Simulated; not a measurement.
# HfNCl: the cost of one run

Method: DFT PBE, scalar-relativistic, plane waves, PAW.

## 1. The starting structure

It takes space group R-3m (No. 166, trigonal). Conventional cell: a = 3.565 Å, b = 3.565 Å, c = 28.569 Å, α = 90.00°, β = 90.00°, γ = 120.00°. Hf (site symmetry 3m) has 4 N at 2.11 to 2.15 Å and 3 Cl at 2.74 Å in its first shell of neighbours. N (site symmetry 3m) has 4 Hf at 2.11 to 2.15 Å in its first shell of neighbours. Cl (site symmetry 3m) is surrounded by 3 Hf at 2.74 Å.

Structure file:

```cif
data_structure
_symmetry_space_group_name_H-M 'P 1'
_symmetry_Int_Tables_number 1
_cell_length_a 9.7430
_cell_length_b 9.7430
_cell_length_c 9.7430
_cell_angle_alpha 21.081
_cell_angle_beta 21.081
_cell_angle_gamma 21.081
_cell_volume 104.79
loop_
_atom_site_label
_atom_site_type_symbol
_atom_site_fract_x
_atom_site_fract_y
_atom_site_fract_z
_atom_site_occupancy
Hf1 Hf 0.87876 0.87876 0.87876 1
Hf2 Hf 0.12124 0.12124 0.12124 1
N1 N 0.80344 0.80344 0.80344 1
N2 N 0.19656 0.19656 0.19656 1
Cl1 Cl 0.60860 0.60860 0.60860 1
Cl2 Cl 0.39140 0.39140 0.39140 1
```

(A quick probe on a coarse mesh, which set the mesh and smearing, is not shown.)

## 3. The relaxation

Contents of input.yaml:

```yaml
crystal:
  lattice:
    - [1.7822934483, 1.0290076021, 9.5231578063]
    - [-1.7822934483, 1.0290076021, 9.5231578063]
    - [0.0, -2.0580152043, 9.5231578063]
  atoms:
    - { symbol: Hf, position: [0.87876347, 0.87876347, 0.87876347] }
    - { symbol: Hf, position: [0.12123653, 0.12123653, 0.12123653] }
    - { symbol: "N", position: [0.80344154, 0.80344154, 0.80344154] }
    - { symbol: "N", position: [0.19655846, 0.19655846, 0.19655846] }
    - { symbol: Cl, position: [0.60859855, 0.60859855, 0.60859855] }
    - { symbol: Cl, position: [0.39140145, 0.39140145, 0.39140145] }
basis:
  ecutwfc: 420
kpoints:
  mp_grid: { grid: [12, 12, 12] }
hamiltonian:
  xc: pbe
scf:
  occupations: { method: gaussian, width: 0.02 }
output:
  forces: true
  stress: true
  eigenvalues: true
  write_density: true
  write_potential: true
  elf: true
  volumetric_format: npy
relax:
  adjacent_minimum: "off"
  f_tol: 0.01
  max_steps: 80
  cell: { stress_tol: 0.05 }
```

Started as:

```sh
dft run input.yaml --threads 1 --pin off --max-ram 2560MiB --backend cpu --events-out ev --progress --plain --runs-dir out
```

Q: Estimate wall time and peak memory on 1 thread of Arm Neoverse V2, shared host.

About 16 min, with a peak of 0.91 GiB.
